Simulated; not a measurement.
# C2H11NO2Si2: molecular dynamics

Aim: follow the molecule's vibrations and see whether its bonds hold. The start is relaxed first. Runs: 150 steps of 0.5 fs under a Nosé-Hoover thermostat at 1000 K; 150 steps of 0.5 fs at constant energy, with velocities drawn for 300 K. SMILES of the start: CN(C)[Si](O)(O)[SiH3].

Program: an electronic-structure code. Level of theory: RKS B3LYP-D4/STO-3G. These are calculated values, not measurements.

## (1) The system as given

Bond lengths (14 of 17 bonds, heavy atoms first): Si1–N2 1.820 Å, N2–C3 1.470 Å, N2–C7 1.470 Å, Si1–Si11 2.220 Å, Si1–O15 1.679 Å, Si1–O17 1.679 Å, C3–H4 1.110 Å, C3–H5 1.110 Å, C3–H6 1.110 Å, C7–H8 1.110 Å, C7–H9 1.110 Å, C7–H10 1.110 Å, Si11–H12 1.460 Å, Si11–H13 1.460 Å. Angles (14 of 29 angles, heavy atoms first): Si1–N2–C3 120.0°, Si1–N2–C7 120.0°, C3–N2–C7 120.0°, N2–Si1–Si11 109.5°, N2–Si1–O15 109.5°, N2–Si1–O17 109.5°, Si11–Si1–O15 109.5°, Si11–Si1–O17 109.5°, O15–Si1–O17 109.5°, N2–C3–H4 109.5°, N2–C3–H5 109.5°, N2–C3–H6 109.5°, N2–C7–H8 109.5°, N2–C7–H9 109.5°.

The coordinates stand in the first input below.

## (2) Relaxing the start

Input file input.yaml:

```yaml
crystal:
  periodic: [false, false, false]
  atoms:
    - { symbol: Si, position_ang: [0.0, 0.0, 0.0] }
    - { symbol: "N", position_ang: [0.0, 0.0, 1.82] }
    - { symbol: C, position_ang: [-1.2162, -0.3762, 2.555] }
    - { symbol: H, position_ang: [-1.8642, -0.9999, 1.9045] }
    - { symbol: H, position_ang: [-0.9378, -0.9533, 3.4614] }
    - { symbol: H, position_ang: [-1.7663, 0.5401, 2.8549] }
    - { symbol: C, position_ang: [1.2162, 0.3762, 2.555] }
    - { symbol: H, position_ang: [1.4641, -0.4163, 3.2916] }
    - { symbol: H, position_ang: [2.0585, 0.4943, 1.8418] }
    - { symbol: H, position_ang: [1.0457, 1.3351, 3.0874] }
    - { symbol: Si, position_ang: [2.0935, 0.0, -0.7393] }
    - { symbol: H, position_ang: [2.5508, -1.3762, -0.9079] }
    - { symbol: H, position_ang: [2.1573, 0.6939, -2.0222] }
    - { symbol: H, position_ang: [2.951, 0.6823, 0.2255] }
    - { symbol: O, position_ang: [-0.7913, 1.3709, -0.5594] }
    - { symbol: H, position_ang: [-1.7491, 1.1401, -0.7818] }
    - { symbol: O, position_ang: [-0.7913, -1.3709, -0.5594] }
    - { symbol: H, position_ang: [-1.2459, -1.8365, 0.2129] }
basis:
  gaussian: { orbitals: STO-3G }
hamiltonian:
  xc: b3lyp
  dispersion: d4
relax:
  f_tol: 0.02
  max_steps: 40
```

The run is started by

```
dft run input.yaml --threads 1 --pin off --max-ram 2048MiB --backend cpu --events-out ev --progress --plain --runs-dir out
```

The log of the run, cut to the lines that bear on the results:

```text
Warning: RAYON_NUM_THREADS=1 ignored (pool sized by the plan → 1); use --threads N
[...]
Functional definition: B3LYP
[...]
773 factors; integrals over basis functions are off by at most 1.2e-5 eV
[...]
mean field -23308.28846384 eV, -856.5638021206 hartree, gradient 6.0e-5 eV, S^2 0.000000; 0 other end points of the search recorded, 0 dependent functions left out
[...]
reference -23308.28870398 eV, -856.5638109457 hartree; 37, 37 occupied and 17, 17 virtual orbitals, 773 factors
relax step   1: F+E_penalty+E_count = -23309.04861803 eV  Δ(F+E_penalty+E_count) = +0.000e0 eV  max|allowed force component| = 3.295e0 eV/Å  Δτ_max = 0.0000 Å  (21 SCF iters, accepted)
[...]
relax step   3: F+E_penalty+E_count = -23309.43739583 eV  Δ(F+E_penalty+E_count) = -7.557e-2 eV  max|allowed force component| = 3.490e-1 eV/Å  Δτ_max = 0.1049 Å  (25 SCF iters, accepted)
[...]
relax step   5: F+E_penalty+E_count = -23309.51077047 eV  Δ(F+E_penalty+E_count) = -2.729e-2 eV  max|allowed force component| = 7.187e-1 eV/Å  Δτ_max = 0.2000 Å  (29 SCF iters, accepted)
[...]
relax step   7: F+E_penalty+E_count = -23309.59143284 eV  Δ(F+E_penalty+E_count) = -3.555e-2 eV  max|allowed force component| = 2.082e-1 eV/Å  Δτ_max = 0.2000 Å  (23 SCF iters, accepted)
[...]
relax step   9: F+E_penalty+E_count = -23309.60520536 eV  Δ(F+E_penalty+E_count) = +2.012e-3 eV  max|allowed force component| = 4.342e-1 eV/Å  Δτ_max = 0.1066 Å  (24 SCF iters, rejected (line search))
[...]
relax step  10: F+E_penalty+E_count = -23309.61059241 eV  Δ(F+E_penalty+E_count) = -3.375e-3 eV  max|allowed force component| = 4.353e-2 eV/Å  Δτ_max = 0.0533 Å  (24 SCF iters, accepted)
[...]
relax step  11: F+E_penalty+E_count = -23309.61192579 eV  Δ(F+E_penalty+E_count) = -1.333e-3 eV  max|allowed force component| = 2.262e-1 eV/Å  Δτ_max = 0.0975 Å  (24 SCF iters, accepted)
```

## (3) More of the same log: start relaxed

The log, continued, cut to the lines that bear on the results:

```text
[...]
776 factors; integrals over basis functions are off by at most 4.7e-5 eV
mean field -23308.85739071 eV, -856.5847097978 hartree, gradient 9.3e-6 eV, S^2 0.000000; 0 other end points of the search recorded, 0 dependent functions left out
[...]
reference -23308.85763092 eV, -856.5847186252 hartree; 37, 37 occupied and 17, 17 virtual orbitals, 776 factors
relax step  12: F+E_penalty+E_count = -23309.61282806 eV  Δ(F+E_penalty+E_count) = -9.023e-4 eV  max|allowed force component| = 5.885e-2 eV/Å  Δτ_max = 0.0188 Å  (21 SCF iters, accepted)
[...]
relax step  17: F+E_penalty+E_count = -23309.61438971 eV  Δ(F+E_penalty+E_count) = -9.638e-5 eV  max|allowed force component| = 2.288e-2 eV/Å  Δτ_max = 0.0218 Å  (20 SCF iters, accepted)
[...]
Atom 8 at     2.127700     0.155424     2.065284 Å, force    -0.000299     0.000115    -0.000284 eV/Å
Atom 9 at     0.982248     1.301555     2.830315 Å, force    -0.000482    -0.000667    -0.000004 eV/Å
Atom 10 at     2.110698     0.050173    -0.819574 Å, force     0.007002    -0.002558    -0.002595 eV/Å
Atom 11 at     2.883070    -1.083201    -0.365014 Å, force    -0.003043     0.003112    -0.001427 eV/Å
Atom 12 at     2.075235     0.010099    -2.263091 Å, force    -0.001370    -0.000084     0.004595 eV/Å
Atom 13 at     2.806447     1.252690    -0.422810 Å, force    -0.003022    -0.002449    -0.000228 eV/Å
Atom 14 at    -0.732427     1.485728    -0.361679 Å, force     0.010662     0.002432    -0.000911 eV/Å
Atom 15 at    -1.726600     1.334261    -0.173916 Å, force    -0.010718    -0.001228     0.000887 eV/Å
Atom 16 at    -1.101373    -1.163039    -0.593703 Å, force    -0.005059     0.002149    -0.001638 eV/Å
Atom 17 at    -0.821867    -2.042338    -0.153751 Å, force     0.003645    -0.001874     0.002240 eV/Å
Dipole moment:     0.001526    -0.119254     0.207817 e Å
```

It took 1.8 min on 1 thread of Arm Neoverse V1, shared host; peak memory 0.17 GiB.

The steps of the relaxation:

| step | energy from step 1 (eV) | largest force component (eV/Å) |
| --- | --- | --- |
| 1 | 0.0000 | 3.2949 |
| 2 | -0.3132 | 1.2881 |
| 3 | -0.3888 | 0.3490 |
| 4 | -0.4349 | 0.7159 |
| 5 | -0.4622 | 0.7187 |
| 6 | -0.5073 | 0.3839 |
| 7 | -0.5428 | 0.2082 |
| 8 | -0.5586 | 0.0903 |
| 9x | -0.5566 | 0.4342 |
| 10 | -0.5620 | 0.0435 |
| 11 | -0.5633 | 0.2262 |
| 12 | -0.5642 | 0.0588 |
| 13 | -0.5648 | 0.0814 |
| 14 | -0.5649 | 0.0638 |
| 15 | -0.5654 | 0.0302 |
| 16 | -0.5657 | 0.0315 |
| 17 | -0.5658 | 0.0229 |
| 18 | -0.5659 | 0.0107 |

Step 1 is the start. 1 step was tried and not accepted (marked x).

After: Bond lengths (14 of 17 bonds, heavy atoms first): Si1–N2 1.779 Å, N2–C3 1.497 Å, N2–C7 1.494 Å, Si1–Si11 2.272 Å, Si1–O15 1.710 Å, Si1–O17 1.715 Å, C3–H4 1.105 Å, C3–H5 1.107 Å, C3–H6 1.112 Å, C7–H8 1.107 Å, C7–H9 1.104 Å, C7–H10 1.113 Å, Si11–H12 1.445 Å, Si11–H13 1.445 Å. Angles (14 of 29 angles, heavy atoms first): Si1–N2–C3 115.8°, Si1–N2–C7 119.0°, C3–N2–C7 110.5°, N2–Si1–Si11 109.1°, N2–Si1–O15 115.5°, N2–Si1–O17 103.7°, Si11–Si1–O15 107.0°, Si11–Si1–O17 118.6°, O15–Si1–O17 103.2°, N2–C3–H4 109.1°, N2–C3–H5 110.3°, N2–C3–H6 113.7°, N2–C7–H8 109.9°, N2–C7–H9 109.8°.

## (4) Run 1

150 steps of 0.5 fs under a Nosé-Hoover thermostat at 1000 K, from the relaxed start.

Input file input.yaml:

```yaml
crystal:
  periodic: [false, false, false]
  atoms:
    - { symbol: Si, position_ang: [0.003261, -0.007703, 0.027761] }
    - { symbol: "N", position_ang: [0.083804, -0.39184, 1.762944] }
    - { symbol: C, position_ang: [-1.221657, -0.372477, 2.496052] }
    - { symbol: H, position_ang: [-2.000701, -0.829369, 1.858987] }
    - { symbol: H, position_ang: [-1.146396, -0.963946, 3.428382] }
    - { symbol: H, position_ang: [-1.560988, 0.648787, 2.777978] }
    - { symbol: C, position_ang: [1.160231, 0.229325, 2.592242] }
    - { symbol: H, position_ang: [1.254315, -0.310528, 3.553592] }
    - { symbol: H, position_ang: [2.1277, 0.155424, 2.065284] }
    - { symbol: H, position_ang: [0.982248, 1.301555, 2.830315] }
    - { symbol: Si, position_ang: [2.110698, 0.050173, -0.819574] }
    - { symbol: H, position_ang: [2.88307, -1.083201, -0.365014] }
    - { symbol: H, position_ang: [2.075235, 0.010099, -2.263091] }
    - { symbol: H, position_ang: [2.806447, 1.25269, -0.42281] }
    - { symbol: O, position_ang: [-0.732427, 1.485728, -0.361679] }
    - { symbol: H, position_ang: [-1.7266, 1.334261, -0.173916] }
    - { symbol: O, position_ang: [-1.101373, -1.163039, -0.593703] }
    - { symbol: H, position_ang: [-0.821867, -2.042338, -0.153751] }
basis:
  gaussian: { orbitals: STO-3G }
hamiltonian:
  xc: b3lyp
  dispersion: d4
md:
  timestep: 0.5
  n_steps: 150
  ensemble: nvt_nose_hoover
  temperature: 1000.0
  initial_velocities: maxwell_boltzmann
  seed: 889372
```

The run is started by

```
dft run input.yaml --threads 1 --pin off --max-ram 2048MiB --backend cpu --events-out ev --progress --plain --runs-dir out
```

The log of the run, cut to the lines that bear on the results:

```text
Warning: RAYON_NUM_THREADS=1 ignored (pool sized by the plan → 1); use --threads N
[...]
[... 1 set-up line as earlier in the session ...]
[...]
777 factors; integrals over basis functions are off by at most 1.3e-5 eV
[...]
mean field -23308.85897866 eV, -856.5847681537 hartree, gradient 3.2e-5 eV, S^2 0.000000; 0 other end points of the search recorded, 0 dependent functions left out
[...]
reference -23308.85921983 eV, -856.5847770166 hartree; 37, 37 occupied and 17, 17 virtual orbitals, 777 factors
md step     0: t =     0.00 fs  T =  1000.0 K  F+E_penalty+E_count = -23309.61456051 eV  E_kin = 2.068160 eV  conserved = -23307.54640053 eV  (23 SCF iters)
[...]
md step    18: t =     9.00 fs  T =   430.4 K  F+E_penalty+E_count = -23308.42710914 eV  E_kin = 0.890164 eV  conserved = -23307.53926414 eV  (25 SCF iters, 3 dispersion substeps)
[...]
md step    36: t =    18.00 fs  T =   506.8 K  F+E_penalty+E_count = -23308.57673663 eV  E_kin = 1.048237 eV  conserved = -23307.54289098 eV  (25 SCF iters, 3 dispersion substeps)
[...]
md step    54: t =    27.00 fs  T =   616.4 K  F+E_penalty+E_count = -23308.78449210 eV  E_kin = 1.274721 eV  conserved = -23307.54087432 eV  (26 SCF iters, 3 dispersion substeps)
[...]
md step    72: t =    36.00 fs  T =   301.1 K  F+E_penalty+E_count = -23308.10287531 eV  E_kin = 0.622690 eV  conserved = -23307.53878339 eV  (27 SCF iters, 3 dispersion substeps)
md step    73: t =    36.50 fs  T =   352.4 K  F+E_penalty+E_count = -23308.20891759 eV  E_kin = 0.728893 eV  conserved = -23307.53981542 eV  (27 SCF iters, 3 dispersion substeps)
```

## (5) The output, continued: dynamics from the start

The log, continued, cut to the lines that bear on the results:

```text
md step    74: t =    37.00 fs  T =   410.9 K  F+E_penalty+E_count = -23308.32951332 eV  E_kin = 0.849712 eV  conserved = -23307.54101219 eV  (24 SCF iters, 3 dispersion substeps)
[...]
md step    93: t =    46.50 fs  T =   358.1 K  F+E_penalty+E_count = -23308.17267969 eV  E_kin = 0.740519 eV  conserved = -23307.53823097 eV  (25 SCF iters, 3 dispersion substeps)
[...]
md step   112: t =    56.00 fs  T =   662.4 K  F+E_penalty+E_count = -23308.75960702 eV  E_kin = 1.370029 eV  conserved = -23307.54324924 eV  (25 SCF iters, 3 dispersion substeps)
[...]
md step   131: t =    65.50 fs  T =   383.0 K  F+E_penalty+E_count = -23308.11598424 eV  E_kin = 0.792089 eV  conserved = -23307.53831202 eV  (27 SCF iters, 3 dispersion substeps)
[...]
Atom 8 at     1.998972    -0.203997     1.897604 Å, force     0.058628     1.605226     0.658949 eV/Å
Atom 9 at     1.194457     1.317570     2.660932 Å, force    -0.007632     0.815766    -0.469350 eV/Å
Atom 10 at     2.193098    -0.026751    -0.785737 Å, force     0.865868     0.100009    -1.367341 eV/Å
Atom 11 at     3.412844    -0.256295     0.057967 Å, force    -1.213829     0.081005    -0.488352 eV/Å
Atom 12 at     2.200560    -1.071958    -1.888777 Å, force     0.106593     1.157257     1.111426 eV/Å
Atom 13 at     2.375916     1.318447    -1.411049 Å, force     0.019275    -1.082623     0.308810 eV/Å
Atom 14 at    -0.966666     1.378844    -0.058988 Å, force    -0.144987    -0.303064    -1.963594 eV/Å
Atom 15 at    -1.395797     1.045824    -0.955587 Å, force    -0.519073     1.146097     0.577077 eV/Å
Atom 16 at    -1.028065    -1.038220    -0.762035 Å, force    -0.974735     0.089575    -0.713736 eV/Å
Atom 17 at    -0.867111    -2.039528    -0.867678 Å, force     0.859556     0.566648     0.465434 eV/Å
Dipole moment:     0.188751    -0.221054    -0.166280 e Å
```

Run time: 14 min. Hardware: 1 thread of Arm Neoverse V1, shared host; peak memory 0.15 GiB.

## (6) Frames and traces

One step in 11; energies are changes from step 0:

| time (fs) | T (K) | potential energy change (meV/atom) | conserved energy change (meV/atom) |
| --- | --- | --- | --- |
| 0.0 | 1000 | 0.0 | 0.00 |
| 5.5 | 498 | 57.9 | 0.23 |
| 11.0 | 635 | 42.5 | 0.26 |
| 16.5 | 498 | 58.7 | 0.36 |
| 22.0 | 252 | 87.5 | 0.48 |
| 27.5 | 614 | 46.5 | 0.37 |
| 33.0 | 406 | 71.6 | 0.38 |
| 38.5 | 545 | 56.2 | 0.17 |
| 44.0 | 639 | 46.9 | 0.19 |
| 49.5 | 437 | 71.5 | 0.32 |
| 55.0 | 581 | 56.6 | 0.30 |
| 60.5 | 457 | 73.0 | 0.44 |
| 66.0 | 365 | 85.6 | 0.52 |
| 71.5 | 540 | 67.6 | 0.39 |
| 75.0 | 574 | 65.0 | 0.32 |

time (fs), T (K) and a bar:
```
      0.0       1000 ##############################
      3.5        564 ###########
      6.5        430 ######
     10.0        527 ##########
     13.0        737 ###################
     16.5        498 ########
     19.5        411 #####
     23.0        321 #
     26.0        614 #############
     29.5        698 #################
     32.5        481 ########
     36.0        301 
     39.0        558 ###########
     42.5        677 ################
     45.5        457 #######
     49.0        395 ####
     52.0        519 #########
     55.5        628 ##############
     58.5        569 ###########
     62.0        488 ########
     65.0        419 #####
     68.5        584 ############
     71.5        540 ##########
     75.0        574 ############
```

## (7) Frames from the trajectory

Extended XYZ, with forces in eV/Å:

```xyz
18
time_fs=12.5 T=738 dE=0.5508
Si    0.002    0.004   -0.031   -1.000    0.080    1.372
N     0.172   -0.425    1.698   -0.388   -0.275    0.836
C    -1.109   -0.306    2.489   -0.057   -2.435   -1.362
H    -1.867   -0.821    1.862   -0.344    0.408    0.323
H    -1.039   -0.890    3.448   -0.014    0.827   -0.428
H    -1.355    0.740    2.618   -0.659    0.878    0.722
C     1.154    0.210    2.618   -0.868    0.157    1.044
H     1.102   -0.287    3.604    0.025   -0.450   -0.092
H     2.181    0.134    2.318    1.151    0.321   -0.820
H     0.835    1.238    2.877    0.634    0.533   -0.367
Si    2.068    0.015   -0.735    1.704    0.546   -1.346
H     3.013   -0.892   -0.113   -0.314    0.024    0.101
H     2.109   -0.238   -2.164   -0.006   -0.095    0.172
H     2.570    1.364   -0.591    0.111   -0.070    0.114
O    -0.813    1.477   -0.325   -0.650    0.236   -0.122
H    -1.831    1.252   -0.355    1.038   -0.104    0.086
O    -1.115   -1.123   -0.625    0.162   -1.181   -0.122
H    -0.641   -2.038   -0.490   -0.526    0.601   -0.111
18
time_fs=25.0 T=556 dE=0.9473
Si   -0.033    0.018   -0.032    1.008   -0.905    0.236
N     0.215   -0.471    1.685   -0.621    1.181    0.878
C    -1.081   -0.295    2.404   -0.973    0.595    3.402
H    -2.036   -0.699    2.045    0.389   -0.753   -0.976
H    -0.930   -0.698    3.439   -0.328   -0.447   -0.570
H    -1.352    0.752    2.681    0.331    0.305   -0.711
C     1.208    0.233    2.668    1.379   -0.966   -3.165
H     1.162   -0.361    3.597    0.279    0.448    0.147
H     2.223    0.168    2.167   -0.720   -0.485    0.912
H     1.120    1.324    2.814   -0.978    0.084    0.438
Si    2.095    0.006   -0.705    0.223    0.196   -0.425
H     2.861   -0.751    0.275   -0.002    0.082   -0.485
H     2.180   -0.596   -2.038    0.330    0.327    0.417
H     2.536    1.394   -0.664    0.232   -0.371   -0.302
O    -0.884    1.477   -0.297    0.246   -0.189    0.137
H    -1.805    1.084   -0.477   -0.629    0.185   -0.135
O    -1.138   -1.121   -0.661   -0.753    0.481   -0.093
H    -0.745   -2.028   -0.894    0.586    0.229    0.296
18
time_fs=37.5 T=468 dE=1.1682
Si   -0.040    0.002   -0.010   -0.757    0.809    0.508
N     0.203   -0.435    1.758   -0.186   -0.636   -1.040
C    -1.138   -0.278    2.470    0.984    1.055   -2.416
H    -1.677   -0.810    1.687   -1.845   -0.240    0.452
H    -1.233   -0.771    3.439    0.195   -0.025    0.461
H    -1.442    0.818    2.460   -0.068   -1.075    0.639
C     1.288    0.196    2.539    0.189    1.325    2.141
H     1.306   -0.240    3.568   -0.179   -0.190   -0.391
H     2.361    0.120    2.213   -1.177    0.126   -0.552
H     0.976    1.258    2.733    0.986   -0.019   -0.167
Si    2.139    0.011   -0.699    1.360   -0.583   -0.635
H     2.861   -0.644    0.393   -0.111    0.350   -0.412
H     2.549   -0.804   -1.858   -0.783    0.245    0.381
H     2.809    1.278   -0.991   -0.513   -0.122    0.384
O    -0.962    1.458   -0.257    0.301    0.191    0.215
H    -1.889    1.211   -0.653    0.909   -0.506    0.346
O    -1.187   -1.099   -0.708    1.327   -0.051    0.347
H    -0.510   -1.816   -0.994   -0.632   -0.653   -0.261
18
time_fs=50.0 T=477 dE=1.2044
Si   -0.054    0.008    0.032    2.470   -0.975   -0.811
N     0.138   -0.415    1.750   -0.832    0.818   -0.186
C    -1.211   -0.292    2.412    0.416    0.340    2.662
H    -2.095   -0.795    2.000    0.469   -0.454   -1.121
H    -1.063   -0.768    3.397   -0.332    0.080    0.322
H    -1.557    0.741    2.632    0.285    0.169   -0.209
C     1.318    0.246    2.507   -1.938   -0.531    0.380
H     1.504   -0.280    3.467   -0.367    0.153   -0.081
H     2.080   -0.063    1.837    1.936    0.209   -0.438
H     1.376    1.363    2.702   -0.616   -0.868   -0.441
Si    2.207    0.001   -0.710   -0.652   -0.324   -0.105
H     3.092   -0.436    0.384   -0.306   -0.005   -0.760
H     2.294   -1.019   -1.797    0.199    0.950    0.595
H     2.726    1.330   -1.089   -0.331   -0.727   -0.146
O    -0.983    1.434   -0.191   -0.343   -0.930   -0.413
H    -1.720    0.923   -0.715   -0.271    0.851    0.023
O    -1.151   -1.078   -0.734   -0.589    0.598    0.146
H    -0.848   -1.968   -1.139    0.800    0.645    0.584
18
time_fs=62.5 T=505 dE=1.2244
Si    0.018   -0.012    0.036   -1.819    1.555   -0.682
N     0.038   -0.341    1.730    1.765   -0.875    0.784
C    -1.237   -0.293    2.524    0.180   -0.456   -0.790
H    -1.913   -0.828    1.825   -0.519   -0.055    0.760
H    -1.233   -0.757    3.553    0.473   -0.050   -1.017
H    -1.633    0.722    2.648   -0.111    0.643    0.079
C     1.262    0.190    2.423   -0.798    1.822    0.411
H     1.301   -0.213    3.435    0.356   -0.211    0.471
H     2.260    0.146    1.933   -0.686   -1.171   -0.184
H     1.129    1.289    2.490    0.068    0.245    0.750
Si    2.220   -0.014   -0.721    0.231   -0.299   -2.140
H     3.422   -0.401    0.068   -1.003    0.357   -0.247
H     2.205   -0.961   -1.894    0.014    0.652    1.149
H     2.467    1.275   -1.418   -0.015   -0.653    0.767
O    -1.004    1.368   -0.132    1.255    1.308    0.966
H    -1.732    1.228   -0.816    0.110   -0.833   -0.488
O    -1.129   -1.015   -0.739    1.026   -0.642    0.035
H    -0.500   -1.804   -0.853   -0.524   -1.336   -0.624
18
time_fs=75.0 T=574 dE=1.1694
Si    0.043    0.009    0.018    0.010   -1.494    1.541
N     0.018   -0.346    1.748   -0.949    0.095   -0.194
C    -1.252   -0.277    2.551    0.675   -0.141    0.131
H    -2.052   -0.863    2.057   -0.019    0.387   -0.117
H    -0.975   -0.833    3.480   -0.658    0.595    0.086
H    -1.593    0.782    2.785    0.125   -1.006   -0.121
C     1.137    0.242    2.475    2.240   -2.724    0.371
H     1.276   -0.240    3.465   -0.473    0.112    0.185
H     1.999   -0.204    1.898    0.059    1.605    0.659
H     1.194    1.318    2.661   -0.008    0.816   -0.469
Si    2.193   -0.027   -0.786    0.866    0.100   -1.367
H     3.413   -0.256    0.058   -1.214    0.081   -0.488
H     2.201   -1.072   -1.889    0.107    1.157    1.111
H     2.376    1.318   -1.411    0.019   -1.083    0.309
O    -0.967    1.379   -0.059   -0.145   -0.303   -1.964
H    -1.396    1.046   -0.956   -0.519    1.146    0.577
O    -1.028   -1.038   -0.762   -0.975    0.090   -0.714
H    -0.867   -2.039   -0.868    0.860    0.567    0.465
```

On run 1: Against a set 1000 K the second half averages 519 K with a spread of 90 K; 65 meV/atom has gone into potential energy, and a thermostat that acts over some 100 fs has not made it up in 75 fs. The conserved energy strays from its start by at most 0.52 meV/atom, 0.9 % of the mean kinetic energy, which is good for a step of 0.5 fs. The bonds all hold.

(Continued in part 2 of 2.)
